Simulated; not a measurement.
# MgIF: what a guessed cell relaxes into

The task: take a trial cell of MgIF to zero force and stress.

Method: DFT PBE+D3(BJ), scalar-relativistic, plane waves, PAW.

**1. The starting structure**

Symmetry: P3m1, No. 156, trigonal system. Conventional cell: a = 3.160 Å, b = 3.160 Å, c = 7.016 Å, α = 90.00°, β = 90.00°, γ = 120.00°. Mg (site symmetry 3m) has 3 F at 2.24 Å and 6 Mg at 3.16 Å and 3 I at 3.22 Å as nearest neighbours. Around I (site symmetry 3m) lie 6 I at 3.16 Å and 3 Mg at 3.22 Å and 3 F at 3.56 Å. F (site symmetry 3m) is surrounded by 3 Mg at 2.24 Å.

As a file:

```xyz
3
Lattice="3.1597 0.0000 0.0000 -1.5799 2.7364 0.0000 0.0000 0.0000 7.0156" Properties=species:S:1:pos:R:3 pbc="T T T"
Mg    1.5799    0.9121    4.3564
I     0.0000    0.0000    0.0000
F     0.0000    1.8243    3.0550
```

A structure generator made this guess: close-packed anion layers stacked AB|A, with sites between them filled layer by layer (P3m1, No. 156). The dimensions are guesses.

**2. The guess as it stands, on a coarse mesh**

Contents of input.yaml:

```yaml
crystal:
  lattice:
    - [3.15973758, 0.0, 0.0]
    - [-1.57986879, 2.73641301, 0.0]
    - [0.0, 0.0, 7.01561668]
  atoms:
    - { symbol: Mg, position: [0.66666667, 0.33333333, 0.62096314] }
    - { symbol: I, position: [0.0, 0.0, 0.0] }
    - { symbol: F, position: [0.33333333, 0.66666667, 0.4354502] }
basis:
  ecutwfc: 420
kpoints:
  mp_grid: { grid: [6, 6, 4] }
hamiltonian:
  xc: pbe
  dispersion: d3bj
scf:
  occupations: { method: gaussian, width: 0.1 }
  lower_state_search: "off"
output:
  forces: true
  stress: true
  eigenvalues: true
```

On the command line:

```console
$ dft run input.yaml --threads 1 --pin off --max-ram 2048MiB --backend cpu --events-out ev --progress --plain --runs-dir out
```

Standard output (excerpt; [...] marks lines left out):

```text
Warning: RAYON_NUM_THREADS=1 ignored (pool sized by the plan → 1); use --threads N
[...]
Pseudopotentials: kind: paw
Pseudopotential: Mg, paw, valence charge 10, recommended cutoff 420 eV (normal), Mg.paw
Pseudopotential: I, paw, valence charge 17, recommended cutoff 420 eV (normal), I.paw
Pseudopotential: F, paw, valence charge 7, recommended cutoff 420 eV (normal), F.paw
Functional definition: PBE
[...]
Crystal: 3 atoms, lattice volume = 60.659 Å³
Basis set: ecut = 420 eV, 1163 PW (Γ), exchange–correlation on 48×48×96 points (8 copies of the dense FFT grid, shifted against one another)
Bands: 21, of which v1, the nominal top of the filled ones, is band 17 counted from 1 (16 counted from 0)
Symmetry: 6 space group operations
Space group: P3m1 (ITA 156), of the structure as read, at distance tolerance 3.9e-5 Å
k-points: 24 of 144 (time reversal used)
[...]
SCF iter   1: F=—  HF=-10246.667458 eV  |F-HF|=—  |Δ(HF+E_count)|=         —  Δρ=5.34e-3  dr2=3.34e-2  ethr=1.77e-3  ⟨swp⟩=6.5  Hψ=2662  notcnv=0
[...]
SCF iter   7: F=-10246.655075 eV  HF=-10246.655075 eV  |F-HF|=2.12e-8  |Δ(HF+E_count)|=   6.38e-8  Δρ=8.32e-6  dr2=4.06e-8  ethr=2.94e-10  ⟨swp⟩=7.6  Hψ=2389  notcnv=0
[...]
SCF converged after 7 iterations
Free energy (F): -10246.655075 eV
[...]
E sigma→0 (E₀):  -10246.653576 eV
Entropy (-TS):   -0.002999 eV (-1.000 meV/atom)
Fermi energy:    8.556561 eV
[...]
--- Forces (eV/Å), atoms counted from 1 ---
  atom   1  Mg     0.00000000     0.00000000    -1.41194860
  atom   2  I      0.00000000     0.00000000    -0.61179774
  atom   3  F      0.00000000     0.00000000     2.02378559
[...]
--- Stress (GPa, compression-positive) ---
       11.542595       0.000000       0.000000
       -0.000000      11.542595       0.000000
       -0.000000       0.000000     -11.187718
  P = ⅓ Tr σ = 3.9658 GPa (39.658 kbar)
--- Band table (eV; the first three rows and the last of 24) ---
  k-point 0: bands = ["-68.9078", "-37.2621", "-37.2259", "-37.2259", "-37.1916", "-37.1916", "-35.6620", "-35.6620", "-35.6390", "-15.9243", "-7.0239", "1.0038", "3.2084", "3.2084", "3.4601", "6.8645", "10.4518", "10.4518", "13.6414", "15.6031", "17.3782"]
[...]
```

It took 2.6 s on 1 thread of Intel Xeon Platinum 8375C at 2.90GHz (Ice Lake), shared host; peak memory 0.4 GiB.

Read-out: pressure 4.0 GPa, largest force 2.02 eV/Å, gap on this mesh none (metal). A guess like this is first relaxed loosely on the coarse mesh.

**3. Coarse relaxation**

input.yaml, as its differences from that of step 2:

```diff
@@ -23 +23,6 @@
   eigenvalues: true
+relax:
+  adjacent_minimum: "off"
+  f_tol: 0.04
+  max_steps: 70
+  cell: { stress_tol: 0.4 }
```

On the command line:

```console
$ dft run input.yaml --threads 1 --pin off --max-ram 2048MiB --backend cpu --events-out ev --progress --plain --runs-dir out
```

Standard output:

```text
Warning: RAYON_NUM_THREADS=1 ignored (pool sized by the plan → 1); use --threads N
Engine: dft, x86_64-unknown-linux-gnu
Pseudopotentials: kind: paw
Pseudopotential: Mg, paw, valence charge 10, recommended cutoff 420 eV (normal), Mg.paw
Pseudopotential: I, paw, valence charge 17, recommended cutoff 420 eV (normal), I.paw
Pseudopotential: F, paw, valence charge 7, recommended cutoff 420 eV (normal), F.paw
Functional definition: PBE
  parameter kappa = 0.804
  parameter beta = 0.06672455060314922
  exchange = pbe_x(kappa = kappa, mu = beta*pi^2/3)
  correlation = pbe_c(beta = beta)
Crystal: 3 atoms, lattice volume = 60.659 Å³
Basis set: ecut = 420 eV, 1163 PW (Γ), exchange–correlation on 48×48×96 points (8 copies of the dense FFT grid, shifted against one another)
Bands: 21, of which v1, the nominal top of the filled ones, is band 17 counted from 1 (16 counted from 0)
Symmetry: 6 space group operations
Space group: P3m1 (ITA 156), of the structure as read, at distance tolerance 3.9e-5 Å
k-points: 24 of 144 (time reversal used)
Non-local potential: Mg, projectors of the file, l = 0: 3, l = 1: 2, l = 2: 1
Non-local potential: I, projectors of the file, l = 0: 2, l = 1: 2, l = 2: 2, l = 3: 2
Non-local potential: F, projectors of the file, l = 0: 2, l = 1: 2, l = 2: 1
PAW form: soft (Blöchl's): semilocal exchange-correlation on the pseudo side does not see the compensation charge
PAW one-centre angular grid: Mg, 110 points (default); XC on 64 Gauss nodes
PAW one-centre angular grid: I, 590 points (default); XC on 64 Gauss nodes
PAW one-centre angular grid: F, 110 points (default); XC on 64 Gauss nodes
Initial density: superposition of atomic densities (neutral atoms: chi_scale 0, normalization atom), corrected by the library's trained network
Initial wavefunctions: pseudopotential atomic-orbital guess
Functional: x = pbe(κ = 0.804, μ = 0.2195149727645171), c = pbe(β = 0.06672455060314922)
SCF iter   1: F=—  HF=-10246.667458 eV  |F-HF|=—  |Δ(HF+E_count)|=         —  Δρ=5.34e-3  dr2=3.34e-2  ethr=1.77e-3  ⟨swp⟩=6.5  Hψ=2662  notcnv=0
preconditioner: auto → LDOS  [insulator: Δε(μ)=0.238 eV  Ē_g=10.253 eV  σ=0.100 eV  W_gap=0.67  n_scr=22 (ndim 8)  ℏωp=17.8 eV  f_vac=0.063  D(μ)=0.47/eV (n_scr^D=2)  ε∞_Penn≈4.0  β→1.0]
SCF iter   2: F=—  HF=-10246.659468 eV  |F-HF|=—  |Δ(HF+E_count)|=   7.99e-3  Δρ=3.17e-3  dr2=1.90e-2  ethr=9.82e-5  ⟨swp⟩=2.0  Hψ=1133  notcnv=0  defer=3
SCF iter   3: F=—  HF=-10246.655209 eV  |F-HF|=—  |Δ(HF+E_count)|=   4.26e-3  Δρ=6.47e-4  dr2=8.67e-4  ethr=5.59e-5  ⟨swp⟩=2.0  Hψ=737  notcnv=0  defer=3
SCF iter   4: F=—  HF=-10246.655061 eV  |F-HF|=—  |Δ(HF+E_count)|=   1.47e-4  Δρ=2.21e-4  dr2=1.15e-4  ethr=2.55e-6  ⟨swp⟩=1.8  Hψ=608  notcnv=0  defer=3
SCF iter   5: F=—  HF=-10246.655043 eV  |F-HF|=—  |Δ(HF+E_count)|=   1.79e-5  Δρ=1.48e-4  dr2=2.59e-5  ethr=3.39e-7  ⟨swp⟩=2.0  Hψ=829  notcnv=0  defer=3
SCF iter   6: F=—  HF=-10246.655075 eV  |F-HF|=—  |Δ(HF+E_count)|=   3.18e-5  Δρ=2.16e-5  dr2=2.82e-7  ethr=7.61e-8  ⟨swp⟩=2.0  Hψ=874  notcnv=0  defer=3
SCF iter   7: F=-10246.655075 eV  HF=-10246.655075 eV  |F-HF|=2.12e-8  |Δ(HF+E_count)|=   6.35e-8  Δρ=8.32e-6  dr2=4.06e-8  ethr=2.94e-10  ⟨swp⟩=7.6  Hψ=2389  notcnv=0
SCF 1 converged in 7 iterations: F = -10246.655075 eV  dr2 = 4.06e-8
relax step   1: F+E_penalty+E_count = -10246.65507528 eV  Δ(F+E_penalty+E_count) = +0.000e0 eV  max|allowed force component| = 2.024e0 eV/Å  Δτ_max = 0.0000 Å  P = +3.966 GPa  Ω = 60.659 Å³  (7 SCF iters, dr2 threshold 1.00e-7 eV, accepted)
Crystal: 3 atoms, lattice volume = 64.860 Å³
Basis set: ecut = 420 eV, 1283 PW (Γ), exchange–correlation on 48×48×96 points (8 copies of the dense FFT grid, shifted against one another)
Initial density: handed on by an earlier stage of this run
Initial wavefunctions: those handed on with the density
iter 1 solved again at ethr=2.06e-3 eV; its pass at ethr=3.10e-3 eV (dr2=6.99e-1 eV) is discarded
SCF iter   1: F=—  HF=-10247.569653 eV  |F-HF|=—  |Δ(HF+E_count)|=         —  Δρ=2.15e-2  dr2=6.98e-1  ethr=2.06e-3  ⟨swp⟩=1.0  Hψ=3495  notcnv=0
preconditioner: auto → LDOS  [insulator: Δε(μ)=0.194 eV  Ē_g=10.492 eV  σ=0.100 eV  W_gap=0.51  n_scr=22 (ndim 8)  ℏωp=17.3 eV  f_vac=0.104  D(μ)=2.60/eV (n_scr^D=22)  ε∞_Penn≈3.7  β→1.0]
SCF iter   2: F=—  HF=-10247.440993 eV  |F-HF|=—  |Δ(HF+E_count)|=   1.29e-1  Δρ=1.28e-2  dr2=1.03e-1  ethr=2.05e-3  ⟨swp⟩=2.7  Hψ=833  notcnv=0
SCF iter   3: F=—  HF=-10247.422843 eV  |F-HF|=—  |Δ(HF+E_count)|=   1.82e-2  Δρ=7.90e-3  dr2=3.21e-2  ethr=3.04e-4  ⟨swp⟩=2.3  Hψ=1166  notcnv=0  defer=3
SCF iter   4: F=—  HF=-10247.415412 eV  |F-HF|=—  |Δ(HF+E_count)|=   7.43e-3  Δρ=2.88e-3  dr2=2.90e-3  ethr=9.45e-5  ⟨swp⟩=2.0  Hψ=797  notcnv=0  defer=3
SCF iter   5: F=—  HF=-10247.414633 eV  |F-HF|=—  |Δ(HF+E_count)|=   7.79e-4  Δρ=9.01e-4  dr2=2.62e-4  ethr=8.53e-6  ⟨swp⟩=2.2  Hψ=720  notcnv=0  defer=3
SCF iter   6: F=—  HF=-10247.414559 eV  |F-HF|=—  |Δ(HF+E_count)|=   7.48e-5  Δρ=2.86e-4  dr2=5.18e-5  ethr=7.70e-7  ⟨swp⟩=2.0  Hψ=865  notcnv=0  defer=3
SCF iter   7: F=—  HF=-10247.414549 eV  |F-HF|=—  |Δ(HF+E_count)|=   9.65e-6  Δρ=5.19e-5  dr2=1.69e-6  ethr=1.52e-7  ⟨swp⟩=2.0  Hψ=622  notcnv=0  defer=3
SCF iter   8: F=-10247.414549 eV  HF=-10247.414549 eV  |F-HF|=5.23e-9  |Δ(HF+E_count)|=   1.04e-7  Δρ=7.41e-6  dr2=3.09e-8  ethr=8.82e-10  ⟨swp⟩=8.0  Hψ=2553  notcnv=0
SCF 2 converged in 8 iterations: F = -10247.414549 eV  dr2 = 3.09e-8
relax step   2: F+E_penalty+E_count = -10247.41454909 eV  Δ(F+E_penalty+E_count) = -7.595e-1 eV  max|allowed force component| = 1.549e0 eV/Å  Δτ_max = 0.1457 Å  P = +0.553 GPa  Ω = 64.860 Å³  energy of the carried Pulay correction = -5.362e-3 eV  (8 SCF iters, dr2 threshold 3.00e-7 eV, accepted)
Crystal: 3 atoms, lattice volume = 65.514 Å³
Basis set: ecut = 420 eV, 1305 PW (Γ), exchange–correlation on 48×48×96 points (8 copies of the dense FFT grid, shifted against one another)
iter 1 solved again at ethr=1.13e-3 eV; its pass at ethr=3.10e-3 eV (dr2=3.85e-1 eV) is discarded
SCF iter   1: F=—  HF=-10248.258303 eV  |F-HF|=—  |Δ(HF+E_count)|=         —  Δρ=2.37e-2  dr2=3.84e-1  ethr=1.13e-3  ⟨swp⟩=1.0  Hψ=3524  notcnv=0
preconditioner: auto → LDOS  [insulator: Δε(μ)=0.109 eV  Ē_g=10.770 eV  σ=0.100 eV  W_gap=0.56  n_scr=22 (ndim 8)  ℏωp=17.2 eV  f_vac=0.145  D(μ)=0.71/eV (n_scr^D=2)  ε∞_Penn≈3.5  β→1.0]
SCF iter   2: F=—  HF=-10248.164022 eV  |F-HF|=—  |Δ(HF+E_count)|=   9.43e-2  Δρ=1.03e-2  dr2=3.87e-2  ethr=1.13e-3  ⟨swp⟩=2.9  Hψ=838  notcnv=0
preconditioner: auto → Resta (q_TF=auto, 2.446 Å⁻¹)  ε∞=3.5  [insulator: Δε(μ)=0.361 eV  Ē_g=10.800 eV  σ=0.100 eV  W_gap=0.84  n_scr=22 (ndim 8)  ℏωp=17.2 eV  f_vac=0.150  D(μ)=0.31/eV (n_scr^D=0)  ε∞_Penn≈3.5  β→0.5]
SCF iter   3: F=—  HF=-10248.148208 eV  |F-HF|=—  |Δ(HF+E_count)|=   1.58e-2  Δρ=1.67e-3  dr2=1.62e-3  ethr=1.14e-4  ⟨swp⟩=2.0  Hψ=1161  notcnv=0
SCF iter   4: F=—  HF=-10248.148284 eV  |F-HF|=—  |Δ(HF+E_count)|=   7.65e-5  Δρ=7.15e-4  dr2=3.72e-4  ethr=4.76e-6  ⟨swp⟩=2.0  Hψ=614  notcnv=0
SCF iter   5: F=—  HF=-10248.148319 eV  |F-HF|=—  |Δ(HF+E_count)|=   3.53e-5  Δρ=3.97e-4  dr2=1.05e-4  ethr=1.10e-6  ⟨swp⟩=2.0  Hψ=667  notcnv=0
SCF iter   6: F=—  HF=-10248.148309 eV  |F-HF|=—  |Δ(HF+E_count)|=   1.03e-5  Δρ=1.25e-4  dr2=1.25e-5  ethr=3.10e-7  ⟨swp⟩=2.0  Hψ=661  notcnv=0
SCF iter   7: F=—  HF=-10248.148313 eV  |F-HF|=—  |Δ(HF+E_count)|=   3.64e-6  Δρ=3.38e-5  dr2=8.27e-7  ethr=3.69e-8  ⟨swp⟩=2.0  Hψ=701  notcnv=0
SCF iter   8: F=-10248.148313 eV  HF=-10248.148313 eV  |F-HF|=3.22e-8  |Δ(HF+E_count)|=   4.65e-7  Δρ=5.90e-6  dr2=2.55e-8  ethr=8.82e-10  ⟨swp⟩=7.1  Hψ=2456  notcnv=0
SCF 3 converged in 8 iterations: F = -10248.148313 eV  dr2 = 2.55e-8
relax step   3: F+E_penalty+E_count = -10248.14831315 eV  Δ(F+E_penalty+E_count) = -7.338e-1 eV  max|allowed force component| = 8.505e-1 eV/Å  Δτ_max = 0.1954 Å  P = +1.311 GPa  Ω = 65.514 Å³  energy of the carried Pulay correction = -6.164e-3 eV  (8 SCF iters, dr2 threshold 3.00e-7 eV, accepted)
[... from here on, the SCF cycles and remarks between the steps are left out ...]
relax step   4: F+E_penalty+E_count = -10248.48592733 eV  Δ(F+E_penalty+E_count) = -3.376e-1 eV  max|allowed force component| = 2.750e-1 eV/Å  Δτ_max = 0.1756 Å  P = +3.620 GPa  Ω = 65.359 Å³  energy of the carried Pulay correction = -5.974e-3 eV  (7 SCF iters, dr2 threshold 3.00e-7 eV, accepted)
relax step   5: F+E_penalty+E_count = -10248.56043364 eV  Δ(F+E_penalty+E_count) = -7.451e-2 eV  max|allowed force component| = 1.343e-1 eV/Å  Δτ_max = 0.0652 Å  P = -2.751 GPa  Ω = 68.312 Å³  energy of the carried Pulay correction = -9.507e-3 eV  (7 SCF iters, dr2 threshold 3.00e-7 eV, accepted)
relax step   6: F+E_penalty+E_count = -10248.61977326 eV  Δ(F+E_penalty+E_count) = -5.934e-2 eV  max|allowed force component| = 1.203e-1 eV/Å  Δτ_max = 0.0866 Å  P = -0.659 GPa  Ω = 63.259 Å³  energy of the carried Pulay correction = -3.361e-3 eV  (7 SCF iters, dr2 threshold 3.00e-7 eV, accepted)
relax step   7: F+E_penalty+E_count = -10248.62821314 eV  Δ(F+E_penalty+E_count) = -8.440e-3 eV  max|allowed force component| = 2.331e-1 eV/Å  Δτ_max = 0.1142 Å  P = +0.804 GPa  Ω = 59.092 Å³  energy of the carried Pulay correction = +2.097e-3 eV  (7 SCF iters, dr2 threshold 3.00e-7 eV, accepted)
relax step   8: F+E_penalty+E_count = -10248.63607476 eV  Δ(F+E_penalty+E_count) = -7.862e-3 eV  max|allowed force component| = 6.233e-2 eV/Å  Δτ_max = 0.0556 Å  P = -0.035 GPa  Ω = 60.330 Å³  energy of the carried Pulay correction = +4.360e-4 eV  (7 SCF iters, dr2 threshold 3.00e-7 eV, accepted)
relax step   9: F+E_penalty+E_count = -10248.63668944 eV  Δ(F+E_penalty+E_count) = -6.147e-4 eV  max|allowed force component| = 8.014e-3 eV/Å  Δτ_max = 0.0095 Å  P = -0.033 GPa  Ω = 60.310 Å³  energy of the carried Pulay correction = +4.626e-4 eV  (6 SCF iters, dr2 threshold 2.43e-7 eV, accepted)
relax step  10: F+E_penalty+E_count = -10248.73203721 eV  Δ(F+E_penalty+E_count) = -9.535e-2 eV  max|allowed force component| = 1.066e-2 eV/Å  Δτ_max = 0.0000 Å  P = +1.981 GPa  Ω = 60.310 Å³  stress off target by 2.93e0 GPa  SCF on the basis re-selected at this cell (its energy is not comparable with the rows above)  (6 SCF iters)
relax step  11: F+E_penalty+E_count = -10248.75230321 eV  Δ(F+E_penalty+E_count) = -2.027e-2 eV  max|allowed force component| = 1.300e-2 eV/Å  Δτ_max = 0.0084 Å  P = +0.420 GPa  Ω = 61.524 Å³  energy of the carried Pulay correction = -1.351e-3 eV  (6 SCF iters, dr2 threshold 3.00e-7 eV, accepted)
relax step  12: F+E_penalty+E_count = -10248.75112730 eV  Δ(F+E_penalty+E_count) = +1.176e-3 eV  max|allowed force component| = 9.264e-3 eV/Å  Δτ_max = 0.0130 Å  P = -0.590 GPa  Ω = 62.278 Å³  energy of the carried Pulay correction = -2.134e-3 eV  (6 SCF iters, dr2 threshold 3.00e-7 eV, rejected (line search))
relax step  13: F+E_penalty+E_count = -10248.75371616 eV  Δ(F+E_penalty+E_count) = -1.413e-3 eV  max|allowed force component| = 1.584e-2 eV/Å  Δτ_max = 0.0129 Å  P = +0.049 GPa  Ω = 61.698 Å³  energy of the carried Pulay correction = -1.482e-3 eV  (8 SCF iters, accepted)
iter 1 solved again at ethr=1.83e-7 eV; its pass at ethr=3.10e-3 eV (dr2=6.23e-5 eV) is discarded
SCF iter   1: F=—  HF=-10248.753193 eV  |F-HF|=—  |Δ(HF+E_count)|=         —  Δρ=6.21e-4  dr2=9.53e-6  ethr=1.83e-7  ⟨swp⟩=3.5  Hψ=3947  notcnv=0
preconditioner: auto → Resta (q_TF=auto, 2.470 Å⁻¹)  ε∞=3.6  [insulator: Δε(μ)=0.860 eV  Ē_g=10.905 eV  σ=0.100 eV  W_gap=1.00  n_scr=22 (ndim 8)  ℏωp=17.7 eV  f_vac=0.043  D(μ)=0.00/eV (n_scr^D=0)  ε∞_Penn≈3.6]
SCF iter   2: F=—  HF=-10248.755381 eV  |F-HF|=—  |Δ(HF+E_count)|=   2.19e-3  Δρ=3.11e-4  dr2=2.62e-6  ethr=2.80e-8  ⟨swp⟩=2.0  Hψ=678  notcnv=0
SCF iter   3: F=—  HF=-10248.756050 eV  |F-HF|=—  |Δ(HF+E_count)|=   6.69e-4  Δρ=1.09e-4  dr2=3.43e-7  ethr=7.70e-9  ⟨swp⟩=2.0  Hψ=671  notcnv=0
SCF iter   4: F=—  HF=-10248.756138 eV  |F-HF|=—  |Δ(HF+E_count)|=   8.81e-5  Δρ=2.98e-6  dr2=2.45e-9  ethr=1.01e-9  ⟨swp⟩=2.0  Hψ=694  notcnv=0
SCF iter   5: F=-10248.756138 eV  HF=-10248.756138 eV  |F-HF|=6.89e-10  |Δ(HF+E_count)|=   6.25e-9  Δρ=8.96e-7  dr2=5.66e-10  ethr=5.65e-12  ⟨swp⟩=5.5  Hψ=2069  notcnv=0
SCF 14 converged in 5 iterations: F = -10248.756138 eV  dr2 = 5.66e-10
relax step  14: F+E_penalty+E_count = -10248.75613847 eV  Δ(F+E_penalty+E_count) = -2.422e-3 eV  max|allowed force component| = 1.616e-2 eV/Å  Δτ_max = 0.0000 Å  P = +0.129 GPa  Ω = 61.698 Å³  stress off target by 1.81e-1 GPa  SCF on the basis re-selected at this cell (its energy is not comparable with the rows above)  (5 SCF iters)
basis re-selected at this cell: Δ(F+E_penalty+E_count) = -2.422e-3 eV, ΔP = +0.080 GPa vs the last step (what re-selecting the basis moved, of the pressure what is left beyond the Pulay correction that the steps carried, after the strain that the cell walked since its last selection, with what the two solves' SCF thresholds leave and, on support functions, any second-order correction that the steps lacked; it is no measure of the basis error at this ecutwfc). This SCF's stress stands 1.81e-1 GPa from its target on what of the cell is left free (relax.cell.stress_tol is 4.00e-1 GPa) and its largest allowed force component is 1.62e-2 eV/Å (relax.f_tol is 4.00e-2 eV/Å): within both
SCF converged after 5 iterations
Free energy (F): -10248.756138 eV
Harris-Foulkes:  -10248.756138 eV  (|F-HF|=6.89e-10)
Internal energy: -10248.756138 eV  (E = F + TS)
E sigma→0 (E₀):  -10248.756138 eV
Fermi energy:    7.958618 eV
--- Per-component energies (eV) ---
  E_band       = -725.227884
  E_kinetic    = 473.328637
  E_local      = -3922.565345  (includes V_loc(G=0)·N_el)
  E_nonlocal   = 78.011125
  E_hartree    = 1714.413000
  E_xc         = -238.086164
  E_vxc        = -269.927542  (∫ρ·V_xc dr)
  E_paw        = -5310.248136  (= ΣΔE_a)
  E_vpaw       = -512.903933  (= ΣTr[D̂ρ^β])
  E_aug_tail   = 0.002049  (compensation charges beyond the density's cutoff)
  E_ewald      = -3042.869573
  E_disp       = -0.741732  (pairwise vdW)
  E_smearing   = -0.000000  (= −TS)
  E_closure    = 0.000000  (closes the sum)
  Σ components = -10248.756138   (vs F -10248.756138, Δ=0.00e0)
--- Forces (eV/Å), atoms counted from 1 ---
  atom   1  Mg     0.00000000     0.00000000     0.00238808
  atom   2  I      0.00000000     0.00000000     0.01376580
  atom   3  F      0.00000000    -0.00000000    -0.01615816
  max |Σ_I F_I| component: 4.28e-6 eV/Å
--- Stress (GPa, compression-positive) ---
        0.181379       0.000000       0.000000
        0.000000       0.181379      -0.000000
        0.000000      -0.000000       0.024028
  P = ⅓ Tr σ = 0.1289 GPa (1.289 kbar)
--- Band table (eV; the first three rows and the last of 24) ---
  k-point 0: bands = ["-69.1894", "-36.9894", "-36.9701", "-36.9701", "-36.9114", "-36.9114", "-35.9667", "-35.9275", "-35.9275", "-16.4252", "-5.6593", "1.5512", "1.8932", "1.8932", "5.0230", "7.5005", "7.5005", "8.3798", "13.0773", "15.4776", "15.4776"]
  k-point 1: bands = ["-69.1894", "-36.9894", "-36.9701", "-36.9701", "-36.9114", "-36.9114", "-35.9667", "-35.9275", "-35.9275", "-16.4239", "-5.6767", "1.8372", "1.8975", "1.8975", "4.1476", "7.5114", "7.5114", "9.7083", "13.1947", "15.4195", "15.4195"]
  k-point 2: bands = ["-69.1894", "-36.9894", "-36.9701", "-36.9701", "-36.9114", "-36.9114", "-35.9668", "-35.9275", "-35.9275", "-16.4226", "-5.6940", "1.9019", "1.9019", "2.3736", "3.2191", "7.5224", "7.5224", "11.4055", "13.1821", "14.6462", "15.3815"]
  k-point 23: bands = ["-69.1892", "-36.9869", "-36.9714", "-36.9714", "-36.9088", "-36.9085", "-35.9654", "-35.9320", "-35.9308", "-16.3494", "-4.4335", "1.1505", "1.2467", "1.9603", "3.6730", "4.8068", "5.3799", "10.7774", "12.5224", "15.1687", "15.7601"]
--- Relaxed structure (12 steps of the walk, 11 accepted, 2 SCFs on fresh bases) ---
  F+E_penalty+E_count = -10248.75613847 eV   max|allowed force component| = 1.616e-2 eV/Å   (the final SCF, on the basis selected at the relaxed cell)
  cell:  # Å, volume = 61.6977 Å³
    - [3.7019996764366665, 0.0, 4.130101533621781e-34]
    - [-1.8509998382183332, 3.2060257645959247, -2.352568785676409e-33]
    - [9.170131536139782e-34, -5.502078921683871e-33, 5.1983492305636165]
  atoms:
    - { symbol: Mg, position: [0.6666666666666667, 0.33333333333333337, 0.5978471928961646] }
    - { symbol: I, position: [-2.3893635659326207e-34, -5.591423290700211e-34, -0.030246451242647007] }
    - { symbol: F, position: [0.33333333333333337, 0.6666666666666667, 0.4888125983464824] }
```

Wall time 50 s (1 thread of Intel Xeon Platinum 8375C at 2.90GHz (Ice Lake), shared host); peak memory 0.43 GiB.

The steps of the relaxation:

```
step  E - E(step 1) (eV/cell)  largest force component (eV/Å)  pressure (GPa)  volume (Å³)
   1                   0.0000                          2.0238            3.97        60.66
   2                  -0.7595                          1.5491            0.55        64.86
   3                  -1.4932                          0.8505            1.31        65.51
   4                  -1.8309                          0.2750            3.62        65.36
   5                  -1.9054                          0.1343           -2.75        68.31
   6                  -1.9647                          0.1203           -0.66        63.26
   7                  -1.9731                          0.2331            0.80        59.09
   8                  -1.9810                          0.0623           -0.03        60.33
   9                  -1.9816                          0.0080           -0.03        60.31
  10                  -2.0770                          0.0107            1.98        60.31
  11                  -2.0972                          0.0130            0.42        61.52
  12                  -2.0961                          0.0093           -0.59        62.28
  13                  -2.0986                          0.0158            0.05        61.70
  14                  -2.1011                          0.0162            0.13        61.70
```

Step 1 is the start. Steps 10, 14 each repeat the geometry before them on a plane-wave basis chosen anew, so the energy can jump there without any move. Step 12 was tried and not accepted.

|  | before | after | change |
| --- | --- | --- | --- |
| a (Å) | 3.160 | 3.702 | +17.2 % |
| b (Å) | 3.160 | 3.702 | +17.2 % |
| c (Å) | 7.016 | 5.198 | -25.9 % |
| volume (Å³/atom) | 20.22 | 20.57 | +1.7 % |
| shortest distance (Å) | 2.241 | 2.211 | -1.3 % |
| space group (0.01 Å) | P3m1 | P3m1 | same |

Forces and stress were held to the start's 6 operations: a distortion of lower symmetry was not tested.

(Part 1 of 2 ends here.)
